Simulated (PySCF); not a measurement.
# C3GaN3: NMR shifts, electronic excitations and K edges in gas and solvents

Aim: compute the NMR shifts, electronic excitations and K edges of C3GaN3 (`N#[C][Ga]([C]#N)[C]#N`), and see what a dielectric continuum does where one was used.

The runs use PySCF 2.14.0, with density-fitted response routines of our own; the level of theory stands in each step. All values are computed, except where a source is named. Atoms count from 0, in the outputs and in this text.

### 1 The starting structure

7 atoms, charge 0, multiplicity 1; geometry from: GFN2-xTB.

Bonds of the start (Å): N0–C1 1.15, C1–Ga2 1.99, Ga2–C3 2.00, C3–N4 1.15, Ga2–C5 1.99, C5–N6 1.15.

### 2 Geometry optimisation at PBE0-D3(BJ)/def2-SVP

What the job is given:

```
{"job": {"xc": "PBE0", "basis": "def2-SVP", "d3": "d3bj", "grid": 1, "kind": "geom"}, "charge": 0, "multiplicity": 1}
N     -2.186885    -2.231631     0.310910
C     -1.388618    -1.416709     0.194883
Ga     0.000231     0.001259    -0.005414
C      1.854138    -0.490051    -0.555182
N      2.919808    -0.772537    -0.870505
C     -0.464409     1.908980     0.347592
N     -0.730932     3.005594     0.550639
```

Run with:

```console
OMP_NUM_THREADS=1 python probes_run.py task.json out
```

This one command runs all jobs of the session in turn.

The log of the run:

```text
step   0  E = -2202.33883801  max force = 0.058763
step   1  E = -2202.34543695  max force = 0.019062
step   2  E = -2202.34624011  max force = 0.006387
step   3  E = -2202.34662251  max force = 0.004428
step   4  E = -2202.34684968  max force = 0.002394
step   5  E = -2202.34689590  max force = 0.000251
step   6  E = -2202.34689798  max force = 0.000206
optimisation converged
```

Run time: 91 s. Hardware: 1 thread, shared host.

Relaxation path:

```tsv
step	energy from step 0 (eV)	largest force component (eV/Å)
0	0.0000	3.0217
1	-0.1796	0.9802
2	-0.2014	0.3284
3	-0.2118	0.2277
4	-0.2180	0.1231
5	-0.2193	0.0129
6	-0.2193	0.0106
```

Close pairs (by a distance rule), those that changed most:

```tsv
bond	before (Å)	after (Å)	change (Å)
Ga2–C3	1.995	1.910	-0.085
C1–Ga2	1.995	1.911	-0.084
Ga2–C5	1.995	1.911	-0.084
N0–C1	1.147	1.160	+0.014
C5–N6	1.147	1.160	+0.014
C3–N4	1.147	1.160	+0.013
```

The final coordinates are the input of the step that follows.

```tsv
at the end point	value
point group (found at 0.08 Å tolerance)	D3h
rotational constants (GHz, main isotopes)	1.924, 1.908, 0.958
dipole moment (D)	0.03
```

### 3 NMR shieldings: PBE0/pcSseg-1 in chloroform

What the job is given:

```
{"job": {"kind": "nmr", "xc": "PBE0", "basis": "pcSseg-1", "solvent": "chloroform", "pop": true}, "charge": 0, "multiplicity": 1}
N     -2.155634    -2.166792     0.286125
C     -1.346106    -1.343573     0.172015
Ga    -0.002896     0.003602    -0.005046
C      1.767019    -0.487163    -0.529964
N      2.844033    -0.783050    -0.843720
C     -0.423142     1.835270     0.340227
N     -0.679366     2.946489     0.553752
```

With the program's defaults for keys left out, this is: GIAO PBE0/pcSseg-1 NMR shielding, non-relativistic, IEF-PCM chloroform.

The log of the run:

```text
coarse grid: 38320 points
cycle   1  E = -2202.4235526987  dE =  2.705e-01  |g| = 1.189e+00  |ddm| = 3.076e+00
cycle   2  E = -2202.0002459298  dE =  4.233e-01  |g| = 1.880e+00  |ddm| = 1.769e+00
cycle   3  E = -2202.5419921593  dE = -5.417e-01  |g| = 4.927e-01  |ddm| = 1.258e+00
cycle   4  E = -2202.5908433285  dE = -4.885e-02  |g| = 8.101e-02  |ddm| = 2.677e-01
cycle   5  E = -2202.5919137277  dE = -1.070e-03  |g| = 2.327e-03  |ddm| = 3.836e-02
cycle   6  E = -2202.5919146595  dE = -9.319e-07  |g| = 1.432e-03  |ddm| = 4.051e-03
final grid: 79896 points
cycle   7  E = -2202.5919036696  dE =  4.650e-07  |g| = 2.192e-03  |ddm| = 2.732e-03
cycle   8  E = -2202.5919003507  dE =  3.319e-06  |g| = 4.618e-03  |ddm| = 3.872e-03
cycle   9  E = -2202.5919045908  dE = -4.240e-06  |g| = 5.868e-04  |ddm| = 2.503e-03
cycle  10  E = -2202.5919046593  dE = -6.854e-08  |g| = 1.084e-04  |ddm| = 3.683e-04
cycle  11  E = -2202.5919046609  dE = -1.589e-09  |g| = 7.519e-06  |ddm| = 5.176e-05
cycle  12  E = -2202.5919046609  dE = -9.550e-12  |g| = 5.340e-06  |ddm| = 6.009e-06
converged SCF energy = -2202.5919046609

GIAO shielding tensors (ppm)
atom      isotropic    diamagn.    paramagn.     s11        s22        s33       span
  0 N     -101.707     336.223    -437.930   -311.591   -300.073    306.543    618.134
  1 C       57.892     261.660    -203.768    -59.119    -55.107    287.904    347.023
  2 Ga    1535.941    2634.579   -1098.638   1444.031   1581.443   1582.348    138.317
  3 C       57.836     261.670    -203.834    -59.203    -55.201    287.913    347.116
  4 N     -101.641     336.235    -437.876   -311.474   -299.868    306.419    617.892
  5 C       57.947     261.649    -203.702    -59.042    -55.015    287.899    346.941
  6 N     -101.738     336.213    -437.951   -311.651   -300.207    306.643    618.294
```

It took 37 s on 1 thread, shared host.

The references, computed at this level on geometries of the same kind, shield at (ppm): ¹³C TMS 185.2, ¹⁵N NH3 267.8, ⁷¹Ga GaH4- 1696. Their shielding less the atom's gives the shift. The references are single molecules in the same continuum, so shifts against H2O, NH3, PH3, H3PO4 or CFCl3 are not on the usual liquid scales and can be off by tens of ppm. Shifts against hydride references such as AlH4− lie on their own scale. Atoms listed in one row are averaged.

```tsv
atoms	environment	σ (ppm)	δ (ppm)
C1, C3, C5	nitrile carbon	57.9	127.3
N0, N4, N6	nitrile nitrogen	-101.7	369.5
Ga2	Ga bonded to 3 C	1536	160
```

The run also stored atomic charges by several schemes (e):

```tsv
atoms	Mulliken	IAO	Hirshfeld	ESP fit
N0, N4, N6	-0.24	-0.18	-0.20	-0.34
C1, C3, C5	-0.19	-0.14	-0.05	0.00
Ga2	1.27	0.97	0.73	1.03
```

Mayer bond orders: N0–C1 2.90, C1–Ga2 0.74, Ga2–C3 0.74, C3–N4 2.90, Ga2–C5 0.74, C5–N6 2.90.

### 4 Nuclear shieldings: PBE0/pcSseg-1 in tetrahydrofuran

Same as in step 3 but for these lines:

```diff
@@ -1,2 +1,2 @@
-{"job": {"kind": "nmr", "xc": "PBE0", "basis": "pcSseg-1", "solvent": "chloroform", "pop": true}, "charge": 0, "multiplicity": 1}
+{"job": {"kind": "nmr", "xc": "PBE0", "basis": "pcSseg-1", "solvent": "tetrahydrofuran", "pop": false}, "charge": 0, "multiplicity": 1}
 N     -2.155634    -2.166792     0.286125
```

Level: GIAO PBE0/pcSseg-1 NMR shielding, non-relativistic, IEF-PCM tetrahydrofuran.

The log of the run:

```text
coarse grid: 38320 points
cycle   1  E = -2202.4298730502  dE =  2.642e-01  |g| = 1.185e+00  |ddm| = 3.077e+00
cycle   2  E = -2202.0395273547  dE =  3.903e-01  |g| = 1.839e+00  |ddm| = 1.743e+00
cycle   3  E = -2202.5486028445  dE = -5.091e-01  |g| = 4.737e-01  |ddm| = 1.224e+00
cycle   4  E = -2202.5937856828  dE = -4.518e-02  |g| = 8.010e-02  |ddm| = 2.595e-01
cycle   5  E = -2202.5948335832  dE = -1.048e-03  |g| = 2.763e-03  |ddm| = 3.766e-02
cycle   6  E = -2202.5948350577  dE = -1.474e-06  |g| = 1.634e-03  |ddm| = 4.766e-03
final grid: 79896 points
cycle   7  E = -2202.5948243657  dE =  2.712e-07  |g| = 2.164e-03  |ddm| = 2.961e-03
cycle   8  E = -2202.5948220102  dE =  2.355e-06  |g| = 4.132e-03  |ddm| = 3.759e-03
cycle   9  E = -2202.5948252067  dE = -3.196e-06  |g| = 6.947e-04  |ddm| = 2.350e-03
cycle  10  E = -2202.5948253085  dE = -1.018e-07  |g| = 1.320e-04  |ddm| = 4.233e-04
cycle  11  E = -2202.5948253108  dE = -2.387e-09  |g| = 6.107e-06  |ddm| = 6.131e-05
cycle  12  E = -2202.5948253109  dE = -5.912e-12  |g| = 4.999e-06  |ddm| = 5.400e-06
converged SCF energy = -2202.5948253109

GIAO shielding tensors (ppm)
atom      isotropic    diamagn.    paramagn.     s11        s22        s33       span
  0 N      -98.145     336.522    -434.667   -306.313   -295.933    307.810    614.123
  1 C       57.291     261.532    -204.240    -59.900    -56.141    287.915    347.815
  2 Ga    1539.864    2634.465   -1094.601   1444.818   1586.918   1587.857    143.039
  3 C       57.236     261.541    -204.305    -59.982    -56.234    287.925    347.907
  4 N      -98.077     336.535    -434.612   -306.194   -295.727    307.690    613.883
  5 C       57.346     261.521    -204.175    -59.824    -56.049    287.910    347.734
  6 N      -98.177     336.512    -434.689   -306.373   -296.065    307.907    614.279
```

It took 28 s on 1 thread, shared host.

In short: δ C1 128.0, N0 366.2, Ga2 155 ppm (means over like atoms).

### 5 Ultraviolet spectrum: PBE0/def2-SVPD

Same as in step 4 but for these lines:

```diff
@@ -1,2 +1,2 @@
-{"job": {"kind": "nmr", "xc": "PBE0", "basis": "pcSseg-1", "solvent": "tetrahydrofuran", "pop": false}, "charge": 0, "multiplicity": 1}
+{"job": {"kind": "uv", "xc": "PBE0", "basis": "def2-SVPD", "dynamic": true, "nstates": 6, "ntriplets": 0}, "charge": 0, "multiplicity": 1}
 N     -2.155634    -2.166792     0.286125
```

With the program's defaults for keys left out, this is: TDDFT PBE0/def2-SVPD, vertical, gas phase, core orbitals frozen in the response.

The log of the run:

```text
coarse grid: 38320 points
cycle   1  E = -2202.2128444708  dE =  3.064e-01  |g| = 8.179e-01  |ddm| = 4.417e+00
cycle   2  E = -2201.5906829842  dE =  6.222e-01  |g| = 1.849e+00  |ddm| = 3.706e+00
cycle   3  E = -2202.3362422236  dE = -7.456e-01  |g| = 3.213e-01  |ddm| = 2.392e+00
cycle   4  E = -2202.3533142920  dE = -1.707e-02  |g| = 6.372e-02  |ddm| = 4.069e-01
cycle   5  E = -2202.3541354557  dE = -8.212e-04  |g| = 3.667e-03  |ddm| = 6.410e-02
cycle   6  E = -2202.3541391811  dE = -3.725e-06  |g| = 9.884e-04  |ddm| = 1.076e-02
final grid: 79896 points
cycle   7  E = -2202.3541301901  dE =  9.620e-08  |g| = 1.225e-03  |ddm| = 2.919e-03
cycle   8  E = -2202.3541288025  dE =  1.388e-06  |g| = 2.764e-03  |ddm| = 3.726e-03
cycle   9  E = -2202.3541305179  dE = -1.715e-06  |g| = 3.976e-04  |ddm| = 2.529e-03
cycle  10  E = -2202.3541305521  dE = -3.416e-08  |g| = 7.043e-05  |ddm| = 4.055e-04
cycle  11  E = -2202.3541305532  dE = -1.105e-09  |g| = 3.300e-06  |ddm| = 5.982e-05
cycle  12  E = -2202.3541305532  dE = -6.821e-12  |g| = 9.742e-07  |ddm| = 7.647e-06
converged SCF energy = -2202.3541305532

Static polarisability (au): isotropic 66.015, principal 43.030 77.364 77.649

Singlet excitations
state   eV       nm        f      main configurations
  1   5.2099    238.0   0.00000   H-2->L 0.78, H->L 0.13
  2   5.2351    236.8   0.00000   H->L 0.72, H-1->L 0.17
  3   5.2366    236.8   0.00000   H-1->L 0.71, H-2->L 0.13, H->L 0.10
  4   5.7588    215.3   0.08208   H-3->L 0.93
  5   5.7627    215.1   0.08253   H-4->L 0.93
  6   5.8417    212.2   0.00005   H-6->L 0.94
```

Wall time 52 s (1 thread, shared host).

The orbitals next to the gap, with their largest atomic shares:

```tsv
orbital	eV	atoms
HOMO−3	-11.01	N4 32 %, C3 28 %, N0 17 %
HOMO−2	-10.90	N6 28 %, C5 23 %, N0 19 %
HOMO−1	-10.89	N4 27 %, C3 20 %, N6 16 %
HOMO	-10.89	N0 23 %, N4 22 %, C1 15 %
LUMO	-4.24	Ga2 40 %, C5 13 %, C1 13 %
LUMO+1	-1.53	N6 24 %, C5 23 %, Ga2 22 %
LUMO+2	-1.52	N4 22 %, Ga2 22 %, C3 22 %
```

With each of the 6 states as a Gaussian band of 0.4 eV half-width at 1/e, the curve within the window shown has maxima at 215 nm (ε 6,700) L/(mol cm). Beyond the last state computed it falls off for lack of states. The curve at chosen wavelengths:

| nm | ε (L/mol/cm) |
| --- | --- |
| 202 | 2692 |
| 205 | 3927 |
| 207 | 4756 |
| 210 | 5827 |
| 213 | 6501 |
| 215 | 6663 |
| 218 | 6465 |
| 221 | 5820 |
| 223 | 5221 |
| 226 | 4204 |
| 229 | 3188 |
| 231 | 2570 |
| 234 | 1783 |
| 237 | 1179 |
| 240 | 746 |
| 242 | 537 |
| 245 | 319 |
| 248 | 182 |
| 250 | 124 |
| 253 | 67 |
| 256 | 36 |
| 258 | 23 |
| 261 | 12 |
| 264 | 6 |
| 266 | 4 |
| 269 | 2 |

Leading natural transition orbitals of singlet state 5: the hole lies on N6 33 %; C5 28 %; N0 18 %; the particle on Ga2 51 %; N0, N4, N6 about 8 % each; C1, C3, C5 about 8 % each.

Leading natural transition orbitals of singlet state 1: the hole lies on N4 24 %; N0 19 %; C3 18 %; the particle on Ga2 48 %; N0, N4, N6 about 9 % each; C1, C3, C5 about 8 % each.

Ground-state properties from the same run:

```tsv
property	computed
dipole moment (D)	0.04
polarisability (Å³)	9.78
HOMO–LUMO gap (eV)	6.64
−ε(HOMO) (eV)	10.89
C6 with itself (au)	1648
```

Orbitals, density, ELF and potential are computed afterwards from the orbital file.

Frontier orbitals at PBE0/def2-SVPD, with the share of their density that lies nearest to each atom:

```tsv
orbital	energy (eV)	lies on
HOMO	-10.89	N0, N4 about 24 % each; C1, C3 about 14 % each; N6 12 %
LUMO	-4.24	Ga2 50 %; N0, N4, N6 about 9 % each; C1, C3, C5 about 8 % each
```

ELF in a plane through or near 7 of the atoms.

Ten even steps from '0' (0.00) to '9' (0.96):
```
0000000000000000000000000000
0000000000000001100000000000
0000000000000467762000000000
0000000000003799996200000000
0000000000024784896300000000
0000000000024784674300000000
0000000000036623763200000000
0000000000027852763100000000
0000001222112457730000000000
0000244567832662210000000000
0025897843582771686531000000
0057997372583128836753200000
0047998777641148338877510000
0003676533200026785669840000
0000011110000003468999840000
0000000000000000236788610000
0000000000000000001221000000
0000000000000000000000000000
0000000000000000000000000000
0000000000000000000000000000
```
The map spans 11.1 Å across and 11.2 Å up, centred on the molecule. Atoms in the plane (x, y in Å): N0 (2.3, -2.1), C1 (1.4, -1.3), Ga2 (0.0, 0.0), C3 (0.4, 1.9), N4 (0.7, 3.0), C5 (-1.8, -0.6), N6 (-2.9, -0.9).

On the surface of density 0.002 e/bohr³ the electrostatic potential runs from -1.13 V near N0 to 4.66 V near Ga2.

[end of part 1 of 2]
